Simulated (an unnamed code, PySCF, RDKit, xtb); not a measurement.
# C4H8AlN: which of the isomers drawn lies lowest?

A sample of isomers of C4H8AlN is drawn. Aim: find which of them has the lowest free energy at 298.15 K, then its properties. The sample is small against all isomers, and the most stable one of this formula need not be in it.

The funnel: GFN2-xTB relaxations, single points with a density functional, relaxations at PBE0-D3(BJ)/def2-SVP, harmonic vibrations (at GFN2-xTB), and a last energy at a higher level. All values are calculated.

### 1 Possible bonding patterns

Isomers were taken from a list of plausible structures; this is a sample, not all of them. That gives 3 candidates.

| label | SMILES | spin |
| --- | --- | --- |
| c606 | C[CH2][Al]([CH3])[C]#N | singlet |
| c698 | [CH3][Al]([CH3])[CH2]C#N | singlet |
| c804 | C[CH2][AlH][CH2]C#N | singlet |

Candidates are built by distance geometry, with a force field where one applies, in up to four conformers (letters a to d).

### 2 First filter: tight binding

All 10 starts are relaxed the same way. One of them, c606b (taken from a list of positional isomers, embedded by distance geometry and UFF), in full:

start.xyz

```xyz
14
c606b
C     -0.665068    -0.821269     1.852783
C      0.103759     0.504319     1.919641
C      1.543067     2.005818    -0.824364
C      2.930305    -0.824867     0.534606
Al     1.560472     0.587671     0.538096
N      3.776239    -1.576988     0.508244
H     -1.453376    -0.823885     2.614138
H     -1.173840    -0.896528     0.867988
H     -0.012171    -1.680840     2.006215
H     -0.559914     1.375982     1.832735
H      0.554195     0.569303     2.951525
H      2.512701     2.586840    -0.727259
H      1.488848     1.548722    -1.823328
H      0.662880     2.679158    -0.631780
```

On the command line:

```sh
$ xtb start.xyz --gfn 2 --opt
```

The program printed, shortened:

```text
* xtb version 6.7.1
[...]
          :  # basis functions                  38          :
[...]
          :  # electrons                        32          :
[...]
          :  Hamiltonian                  GFN2-xTB          :
[...]
          :  net charge                          0          :
          :  unpaired electrons                  0          :
[...]
   *** convergence criteria satisfied after 13 iterations ***
[...]
   *** GEOMETRY OPTIMIZATION CONVERGED AFTER 60 ITERATIONS ***
[...]
   *** convergence criteria satisfied after 3 iterations ***
[...]
         ::                     SUMMARY                     ::
         :::::::::::::::::::::::::::::::::::::::::::::::::::::
         :: total energy             -16.543658747719 Eh    ::
         :: gradient norm              0.000817946235 Eh/a0 ::
         :: HOMO-LUMO gap              3.822493093210 eV    ::
         ::.................................................::
         :: SCC energy               -16.811919391120 Eh    ::
         :: -> isotropic ES            0.032197548925 Eh    ::
         :: -> anisotropic ES          0.004202850603 Eh    ::
         :: -> anisotropic XC          0.014814539264 Eh    ::
         :: -> dispersion             -0.007009181305 Eh    ::
         :: repulsion energy           0.268260643400 Eh    ::
         :: add. restraining           0.000000000000 Eh    ::
         :: total charge               0.000000000000 e     ::
         :::::::::::::::::::::::::::::::::::::::::::::::::::::
[...]
        16        2.0000           -0.3772394             -10.2652 (HOMO)
        17                         -0.2367654              -6.4427 (LUMO)
[...]
          | TOTAL ENERGY              -16.543658747719 Eh   |
          | GRADIENT NORM               0.000817946235 Eh/α |
          | HOMO-LUMO GAP               3.822493093210 eV   |
           -------------------------------------------------
[...]
```

### 3 What the search left

10 of the 10 relaxations converged; 1 ended on a minimum already found. 9 distinct structures remain:

| label | start | SMILES after | spin | energy (kcal/mol) |
| --- | --- | --- | --- | --- |
| c804c | drawn | C[CH2][AlH][CH2]C#N | singlet | 0.0 |
| c804a | drawn | C[CH2][AlH][CH2]C#N | singlet | 0.6 |
| c804b | drawn | C[CH2][AlH][CH2]C#N | singlet | 0.8 |
| c698a | drawn | [CH3][Al]([CH3])[CH2]C#N | singlet | 4.9 |
| c698c | drawn | [CH3][Al]([CH3])[CH2]C#N | singlet | 5.0 |
| c698b | drawn | [CH3][Al]([CH3])[CH2]C#N | singlet | 5.1 |
| c606b | drawn | C[CH2][Al]([CH3])[C]#N | singlet | 11.4 |
| c606a | drawn | C[CH2][Al]([CH3])[C]#N | singlet | 12.1 |
| c606c | drawn | C[CH2][Al]([CH3])[C]#N | singlet | 12.3 |

### 4 Second filter: single points

A choice of the minima (the low ones first, few conformers of a pattern, up to a cap) and the lowest that fell apart get a single point at r2SCAN-D4/def2-SVP on the tight-binding geometry, and one at HF/STO-3G for comparison. The lowest singlets are also tried as triplets at the same geometry (label ending in t). Within 40 kcal/mol but not screened, among others: c804b, c698b, c606c. The first, c804c:

input.yaml

```yaml
crystal:
  periodic: [false, false, false]
  atoms:
    - {symbol: C, position_ang: [-0.335174, 0.743959, 0.743012]}
    - {symbol: C, position_ang: [-0.585079, -0.544795, -0.064123]}
    - {symbol: C, position_ang: [-1.191530, -3.972403, 0.877914]}
    - {symbol: C, position_ang: [-2.409126, -3.868025, 0.132018]}
    - {symbol: Al, position_ang: [-0.873219, -2.010838, 1.256464]}
    - {symbol: N, position_ang: [-3.382261, -3.732291, -0.460814]}
    - {symbol: H, position_ang: [-1.166922, 0.935810, 1.422941]}
    - {symbol: H, position_ang: [-0.219182, 1.610147, 0.091967]}
    - {symbol: H, position_ang: [0.565874, 0.648407, 1.350066]}
    - {symbol: H, position_ang: [0.257587, -0.712892, -0.750096]}
    - {symbol: H, position_ang: [-1.455718, -0.395399, -0.720330]}
    - {symbol: H, position_ang: [-0.956451, -1.645517, 2.756501]}
    - {symbol: H, position_ang: [-0.452500, -4.507958, 0.268507]}
    - {symbol: H, position_ang: [-1.381164, -4.559326, 1.787528]}
basis:
  gaussian:
    orbitals: def2-SVP
hamiltonian:
  xc: r2scan
  dispersion: d4
scf:
  lower_state_search: "off"
output: {orbitals: {seedname: orbitals}}
```

On the command line:

```sh
$ dft run input.yaml --threads 2 --pin off --max-ram 5220MiB --events-out events.jsonl --progress --plain --runs-dir runs
```

The program printed, shortened:

```text
Warning: RAYON_NUM_THREADS=2 ignored (pool sized by the plan → 2); use --threads N
Functional definition: r2SCAN
  name "r2SCAN"
[...]
1461 factors; their error is unknown
[...]
mean field -12354.05346541 eV, -454.0030909756 hartree, gradient 6.1e-6 eV, S^2 0.000000; 0 other end points of the search recorded, 0 dependent functions left out
reference -12354.05347722 eV, -454.0030914096 hartree; 26, 26 occupied and 102, 102 virtual orbitals, 1461 factors
Total energy: -12354.12380779 eV, -454.0056760104 hartree
Checks for a lower state left out: stability, starts, cluster_reference, orbital_swaps, neighbouring_geometries, increment
```

Wall time 5.1 s (2 threads of AMD EPYC (Zen 3), shared host).

Relative energies in kcal/mol, each column from its lowest structure that stays in one piece:

| label | SMILES | spin | GFN2-xTB | HF/STO-3G | r2SCAN-D4/def2-SVP |
| --- | --- | --- | --- | --- | --- |
| c606b | C[CH2][Al]([CH3])[C]#N | singlet | 11.4 | 0.7 | 0.0 |
| c606a | C[CH2][Al]([CH3])[C]#N | singlet | 12.1 | 0.0 | 0.2 |
| c698a | [CH3][Al]([CH3])[CH2]C#N | singlet | 4.9 | 12.0 | 1.7 |
| c698c | [CH3][Al]([CH3])[CH2]C#N | singlet | 5.0 | 11.8 | 2.1 |
| c804a | C[CH2][AlH][CH2]C#N | singlet | 0.6 | 28.1 | 17.6 |
| c804c | C[CH2][AlH][CH2]C#N | singlet | 0.0 | 30.3 | 18.0 |
| c606bt | C[CH2][Al]([CH3])[C]#N | triplet | – | – | 99.2 |
| c698at | [CH3][Al]([CH3])[CH2]C#N | triplet | – | – | 112.1 |

Measured from c606b, GFN2-xTB misplaces c804c by 29 kcal/mol against r2SCAN-D4/def2-SVP, so minima dropped on its energies alone could hide the lowest isomer.

### 5 Refinement at PBE0-D3(BJ)/def2-SVP

3 candidates are relaxed at PBE0-D3(BJ)/def2-SVP (chosen among the lowest in one piece, one conformer a pattern). The first, c606b:

input.yaml

```yaml
crystal:
  periodic: [false, false, false]
  atoms:
    - {symbol: C, position_ang: [-0.202756, -0.909581, 2.316545]}
    - {symbol: C, position_ang: [-0.316589, 0.473126, 1.648039]}
    - {symbol: C, position_ang: [1.697281, 2.173173, -0.868690]}
    - {symbol: C, position_ang: [2.412221, -0.876527, 0.289845]}
    - {symbol: Al, position_ang: [1.193140, 0.692671, 0.350607]}
    - {symbol: "N", position_ang: [3.148189, -1.761788, 0.228461]}
    - {symbol: H, position_ang: [-1.003451, -1.068934, 3.039395]}
    - {symbol: H, position_ang: [-0.253238, -1.703776, 1.570273]}
    - {symbol: H, position_ang: [0.752071, -1.010227, 2.835455]}
    - {symbol: H, position_ang: [-1.302500, 0.561057, 1.168801]}
    - {symbol: H, position_ang: [-0.315179, 1.249036, 2.427449]}
    - {symbol: H, position_ang: [2.142971, 3.029616, -0.349405]}
    - {symbol: H, position_ang: [2.451670, 1.813329, -1.580083]}
    - {symbol: H, position_ang: [0.864265, 2.572261, -1.457451]}
basis:
  gaussian:
    orbitals: def2-SVP
scf:
  lower_state_search: "off"
hamiltonian:
  xc: {name: PBE0}
  dispersion: d3bj
relax:
  f_tol: 0.006
```

On the command line:

```sh
$ dft run input.yaml --threads 2 --pin off --max-ram 5220MiB --events-out events.jsonl --progress --plain --runs-dir runs
```

The program printed, shortened:

```text
Warning: RAYON_NUM_THREADS=2 ignored (pool sized by the plan → 2); use --threads N
[...]
Functional definition: PBE0
  name "PBE0"
[...]
1423 factors; integrals over basis functions are off by at most 3.6e-4 eV
[...]
mean field -12349.04836990 eV, -453.8191571081 hartree, gradient 2.4e-6 eV, S^2 0.000000; 0 other end points of the search recorded, 0 dependent functions left out
[...]
Atom 10 at    -0.312200     1.271813     2.182262 Å, force    -0.000462     0.000419     0.001102 eV/Å
Atom 11 at     2.609230     2.631529    -0.547875 Å, force     0.004729     0.002067     0.000978 eV/Å
Atom 12 at     1.743276     1.840145    -1.864348 Å, force     0.000068    -0.001599    -0.003319 eV/Å
Atom 13 at     0.868543     2.941940    -0.769726 Å, force    -0.002260     0.000966     0.000366 eV/Å
Dipole moment:    -0.571177     0.626089     0.007837 e Å
Checks for a lower state left out: stability, starts, cluster_reference, orbital_swaps, neighbouring_geometries, increment
```

It took 2.7 min on 2 threads of AMD EPYC (Zen 3), shared host.

Energy change by step (eV): 0.0000, -0.0799, -0.0951, -0.1005, -0.1020, -0.1025, -0.1029, -0.1034, -0.1044, -0.1050, -0.1058, -0.1066, -0.1071, -0.1076, -0.1076, -0.1083, -0.1085, -0.1086, -0.1088, -0.1088, -0.1089, -0.1089, -0.1089.

After the run. Bond lengths: C1–C2 1.529 Å, C2–Al5 1.953 Å, C3–Al5 1.943 Å, C4–Al5 1.959 Å, C4–N6 1.162 Å, C1–H7 1.102 Å, C1–H8 1.101 Å, C1–H9 1.101 Å, C2–H10 1.107 Å, C2–H11 1.107 Å, C3–H12 1.103 Å, C3–H13 1.103 Å, C3–H14 1.101 Å. Some angles: C1–C2–Al5 116.9°, C2–Al5–C3 127.8°, C2–Al5–C4 116.2°, C3–Al5–C4 116.1°, Al5–C4–N6 179.1°, C1–C2–H10 110.6°, C1–C2–H11 110.7°, Al5–C2–H10 107.0°, Al5–C2–H11 107.1°, C2–C1–H7 112.1°.

### 6 Ranking at PBE0-D3(BJ)/def2-SVP

| label | spin | r2SCAN-D4/def2-SVP (kcal/mol) | PBE0-D3(BJ)/def2-SVP, relaxed (kcal/mol) | time |
| --- | --- | --- | --- | --- |
| c606b | singlet | 0.0 | 0.0 | 2.7 min |
| c698a | singlet | 1.7 | 1.9 | 5.5 min |
| c804a | singlet | 17.6 | 15.1 | 4.1 min |

c606b: Bond lengths: C1–C2 1.529 Å, C2–Al5 1.953 Å, C3–Al5 1.943 Å, C4–Al5 1.959 Å, C4–N6 1.162 Å, C1–H7 1.102 Å, C1–H8 1.101 Å, C1–H9 1.101 Å, C2–H10 1.107 Å, C2–H11 1.107 Å, C3–H12 1.103 Å, C3–H13 1.103 Å, C3–H14 1.101 Å. Some angles: C1–C2–Al5 116.9°, C2–Al5–C3 127.8°, C2–Al5–C4 116.2°, C3–Al5–C4 116.1°, Al5–C4–N6 179.1°, C1–C2–H10 110.6°, C1–C2–H11 110.7°, Al5–C2–H10 107.0°, Al5–C2–H11 107.1°, C2–C1–H7 112.1°.

c698a: Bond lengths: C3–C4 1.442 Å, C1–Al5 1.950 Å, C2–Al5 1.950 Å, C3–Al5 2.004 Å, C4–N6 1.163 Å, C1–H7 1.104 Å, C1–H8 1.101 Å, C1–H9 1.104 Å, C2–H10 1.101 Å, C2–H11 1.103 Å, C2–H12 1.104 Å, C3–H13 1.101 Å, C3–H14 1.101 Å. Some angles: C3–C4–N6 173.5°, C4–C3–Al5 100.3°, C1–Al5–C2 127.1°, C1–Al5–C3 116.4°, C2–Al5–C3 116.4°, C4–C3–H13 110.3°, C4–C3–H14 110.3°, Al5–C3–H13 113.2°, Al5–C3–H14 113.2°, Al5–C1–H7 111.1°.

c804a: Bond lengths: C1–C2 1.529 Å, C3–C4 1.443 Å, C2–Al5 1.955 Å, C3–Al5 2.000 Å, C4–N6 1.162 Å, C1–H7 1.102 Å, C1–H8 1.101 Å, C1–H9 1.102 Å, C2–H10 1.107 Å, C2–H11 1.107 Å, Al5–H12 1.589 Å, C3–H13 1.100 Å, C3–H14 1.102 Å. Some angles: C1–C2–Al5 116.4°, C3–C4–N6 173.9°, C4–C3–Al5 101.5°, C2–Al5–C3 117.9°, C1–C2–H10 110.5°, C1–C2–H11 110.7°, Al5–C2–H10 106.8°, Al5–C2–H11 107.7°, C2–C1–H7 111.9°, C2–C1–H8 111.7°.

### 7 Harmonic analysis of the finalists

The lowest few in one piece go on as finalists. In this search the thermal terms come from GFN2-xTB at its own nearest minimum. The first, c606b:

start.xyz

```xyz
14
c606b
C     -0.281638    -0.903147     2.346066
C     -0.254559     0.384527     1.522415
C      1.645951     2.163909    -0.814079
C      2.605596    -0.795601     0.316831
Al     1.279001     0.645415     0.342016
N      3.383250    -1.659636     0.313157
H     -1.180392    -0.970795     2.980305
H     -0.266931    -1.799226     1.705948
H      0.592436    -0.982394     3.011412
H     -1.163469     0.464958     0.894858
H     -0.312200     1.271813     2.182262
H      2.609230     2.631529    -0.547875
H      1.743276     1.840145    -1.864348
H      0.868543     2.941940    -0.769726
```

On the command line:

```sh
$ xtb start.xyz --gfn 2 --ohess tight
```

The program printed, shortened:

```text
[...]
         ::                     SUMMARY                     ::
         :::::::::::::::::::::::::::::::::::::::::::::::::::::
         :: total energy             -16.543600827974 Eh    ::
         :: gradient norm              0.000206838861 Eh/a0 ::
         :: HOMO-LUMO gap              3.841724798432 eV    ::
         ::.................................................::
         :: SCC energy               -16.812020955151 Eh    ::
         :: -> isotropic ES            0.032237004590 Eh    ::
         :: -> anisotropic ES          0.004241987407 Eh    ::
         :: -> anisotropic XC          0.014915919516 Eh    ::
         :: -> dispersion             -0.007010882517 Eh    ::
         :: repulsion energy           0.268420127177 Eh    ::
         :: add. restraining           0.000000000000 Eh    ::
         :: total charge               0.000000000000 e     ::
         :::::::::::::::::::::::::::::::::::::::::::::::::::::
[...]
          | TOTAL ENERGY              -16.543600827979 Eh   |
          | TOTAL ENTHALPY            -16.429188083773 Eh   |
          | TOTAL FREE ENERGY         -16.473891105519 Eh   |
          | GRADIENT NORM               0.000206779569 Eh/α |
[...]
```

### 8 Thermal terms of the finalists

As xtb prints them, at 298.15 K, with its own treatment of low modes:

| label | SMILES | spin | lowest mode (cm⁻¹) | zero-point (kcal/mol) | G − E (kcal/mol) |
| --- | --- | --- | --- | --- | --- |
| c606b | C[CH2][Al]([CH3])[C]#N | singlet | 35i | 65.3 | 43.7 |
| c698a | [CH3][Al]([CH3])[CH2]C#N | singlet | 14 | 63.5 | 40.9 |
| c804a | C[CH2][AlH][CH2]C#N | singlet | 30 | 64.1 | 42.5 |

c606b keeps an imaginary mode, a small one that points to a nearly free motion; the harmonic terms are rough for it.

### 9 Last filter: a higher level

Each finalist gets a single point at CCSD(T)/def2-SVP + MP2/def2-TZVPP - MP2/def2-SVP.

c606b, CCSD(T)/def2-SVP:

input.yaml

```yaml
crystal:
  periodic: [false, false, false]
  atoms:
    - {symbol: C, position_ang: [-0.281638, -0.903147, 2.346066]}
    - {symbol: C, position_ang: [-0.254559, 0.384527, 1.522415]}
    - {symbol: C, position_ang: [1.645951, 2.163909, -0.814079]}
    - {symbol: C, position_ang: [2.605596, -0.795601, 0.316831]}
    - {symbol: Al, position_ang: [1.279001, 0.645415, 0.342016]}
    - {symbol: "N", position_ang: [3.383250, -1.659636, 0.313157]}
    - {symbol: H, position_ang: [-1.180392, -0.970795, 2.980305]}
    - {symbol: H, position_ang: [-0.266931, -1.799226, 1.705948]}
    - {symbol: H, position_ang: [0.592436, -0.982394, 3.011412]}
    - {symbol: H, position_ang: [-1.163469, 0.464958, 0.894858]}
    - {symbol: H, position_ang: [-0.312200, 1.271813, 2.182262]}
    - {symbol: H, position_ang: [2.609230, 2.631529, -0.547875]}
    - {symbol: H, position_ang: [1.743276, 1.840145, -1.864348]}
    - {symbol: H, position_ang: [0.868543, 2.941940, -0.769726]}
basis:
  gaussian:
    orbitals: def2-SVP
correlation:
  method: ccsd_t
  frozen_orbitals: {Al: 5, "N": 1, C: 1, H: 0}
```

On the command line:

```sh
$ dft run input.yaml --threads 2 --pin off --max-ram 5220MiB --events-out events.jsonl --progress --plain --runs-dir runs
```

The program printed, shortened:

```text
Warning: RAYON_NUM_THREADS=2 ignored (pool sized by the plan → 2); use --threads N
Functional definition: HF
  name "HF"
[...]
1306 factors; integrals over basis functions are off by at most 1.5e-3 eV
[...]
mean field -12307.30135116 eV, -452.2849824666 hartree, gradient 2.7e-6 eV, S^2 0.000000; 0 other end points of the search recorded, 0 dependent functions left out
10 core orbitals not correlated: weight in the atoms' cores, before any rotation towards them, 1.000 or more for the frozen orbitals, at most 0.000 for the correlated occupied ones
reference -12307.30135116 eV, -452.2849824666 hartree; 16, 16 occupied and 102, 102 virtual orbitals, 1306 factors
second order -20.95593472 eV of doubles, -0.00000000 eV of singles
cycle   1  -21.69904470 eV  change   -7.4e-1 eV  update   1.1e-1
[...]
cycle   9  -22.48368828 eV  change    1.2e-5 eV  update   1.5e-5
perturbative correction -0.77470407 eV, -0.0284698495 hartree
Total energy: -12330.55974352 eV, -453.1397126206 hartree
```

Run time: 41 s. Hardware: 2 threads of AMD EPYC (Zen 3), shared host; peak memory 0.81 GiB.

### 10 c606b at MP2/def2-TZVPP

input.yaml

```yaml
crystal:
  periodic: [false, false, false]
  atoms:
    - symbol: C
      position_ang: [-0.281638, -0.903147, 2.346066]
    - symbol: C
      position_ang: [-0.254559, 0.384527, 1.522415]
    - symbol: C
      position_ang: [1.645951, 2.163909, -0.814079]
    - symbol: C
      position_ang: [2.605596, -0.795601, 0.316831]
    - symbol: Al
      position_ang: [1.279001, 0.645415, 0.342016]
    - symbol: "N"
      position_ang: [3.383250, -1.659636, 0.313157]
    - symbol: H
      position_ang: [-1.180392, -0.970795, 2.980305]
    - symbol: H
      position_ang: [-0.266931, -1.799226, 1.705948]
    - symbol: H
      position_ang: [0.592436, -0.982394, 3.011412]
    - symbol: H
      position_ang: [-1.163469, 0.464958, 0.894858]
    - symbol: H
      position_ang: [-0.312200, 1.271813, 2.182262]
    - symbol: H
      position_ang: [2.609230, 2.631529, -0.547875]
    - symbol: H
      position_ang: [1.743276, 1.840145, -1.864348]
    - symbol: H
      position_ang: [0.868543, 2.941940, -0.769726]
basis:
  gaussian: {orbitals: def2-TZVPP}
correlation: {method: mp2, frozen_orbitals: {Al: 5, "N": 1, C: 1, H: 0}}
```

On the command line:

```sh
$ dft run input.yaml --threads 2 --pin off --max-ram 5220MiB --events-out events.jsonl --progress --plain --runs-dir runs
```

The program printed, shortened:

```text
Warning: RAYON_NUM_THREADS=2 ignored (pool sized by the plan → 2); use --threads N
[... 2 set-up lines as earlier in the session ...]
[...]
1812 factors; integrals over basis functions are off by at most 1.1e-3 eV
[...]
mean field -12316.09028438 eV, -452.6079698050 hartree, gradient 1.6e-6 eV, S^2 0.000000; 0 other end points of the search recorded, 0 dependent functions left out
10 core orbitals not correlated: weight in the atoms' cores, before any rotation towards them, 1.000 or more for the frozen orbitals, at most 0.000 for the correlated occupied ones
reference -12316.09028438 eV, -452.6079698050 hartree; 16, 16 occupied and 283, 283 virtual orbitals, 1812 factors
second order -25.58267861 eV of doubles, -0.00000000 eV of singles
Total energy: -12341.67296299 eV, -453.5481159035 hartree
```

It took 24 s on 2 threads of AMD EPYC (Zen 3), shared host; peak memory 0.88 GiB.

### 11 c698a at CCSD(T)/def2-SVP

input.yaml

```yaml
crystal:
  periodic: [false, false, false]
  atoms:
    - {symbol: C, position_ang: [0.020976, -2.789963, 0.171153]}
    - {symbol: C, position_ang: [-0.921248, 0.460655, 1.030821]}
    - {symbol: C, position_ang: [2.283675, -0.314179, 0.381158]}
    - {symbol: C, position_ang: [2.310289, 0.062899, -1.010848]}
    - {symbol: Al, position_ang: [0.378547, -0.911713, 0.552919]}
    - {symbol: N, position_ang: [2.204499, 0.331163, -2.137153]}
    - {symbol: H, position_ang: [0.483160, -3.445381, 0.929929]}
    - {symbol: H, position_ang: [-1.053045, -3.029196, 0.134815]}
    - {symbol: H, position_ang: [0.464364, -3.077849, -0.797515]}
    - {symbol: H, position_ang: [-1.964242, 0.116894, 0.952492]}
    - {symbol: H, position_ang: [-0.806672, 1.344994, 0.380830]}
    - {symbol: H, position_ang: [-0.763917, 0.814025, 2.064962]}
    - {symbol: H, position_ang: [3.009067, -1.119661, 0.573496]}
    - {symbol: H, position_ang: [2.524759, 0.551673, 1.016907]}
basis:
  gaussian:
    orbitals: def2-SVP
correlation:
  method: ccsd_t
  frozen_orbitals: {Al: 5, "N": 1, C: 1, H: 0}
```

On the command line:

```sh
$ dft run input.yaml --threads 2 --pin off --max-ram 5220MiB --events-out events.jsonl --progress --plain --runs-dir runs
```

The program printed, shortened:

```text
Warning: RAYON_NUM_THREADS=2 ignored (pool sized by the plan → 2); use --threads N
[... 2 set-up lines as earlier in the session ...]
[...]
1305 factors; integrals over basis functions are off by at most 1.2e-3 eV
[...]
mean field -12307.00171565 eV, -452.2739710646 hartree, gradient 2.9e-6 eV, S^2 0.000000; 0 other end points of the search recorded, 0 dependent functions left out
10 core orbitals not correlated: weight in the atoms' cores, before any rotation towards them, 1.000 or more for the frozen orbitals, at most 0.000 for the correlated occupied ones
reference -12307.00171565 eV, -452.2739710646 hartree; 16, 16 occupied and 102, 102 virtual orbitals, 1305 factors
second order -21.00845419 eV of doubles, -0.00000000 eV of singles
cycle   1  -21.72988777 eV  change   -7.2e-1 eV  update   1.1e-1
[...]
cycle   9  -22.50063653 eV  change    9.9e-6 eV  update   2.2e-5
perturbative correction -0.78308045 eV, -0.0287776759 hartree
Total energy: -12330.28543263 eV, -453.1296318815 hartree
```

It took 43 s on 2 threads of AMD EPYC (Zen 3), shared host; peak memory 0.81 GiB.

(Continued in part 2 of 2.)
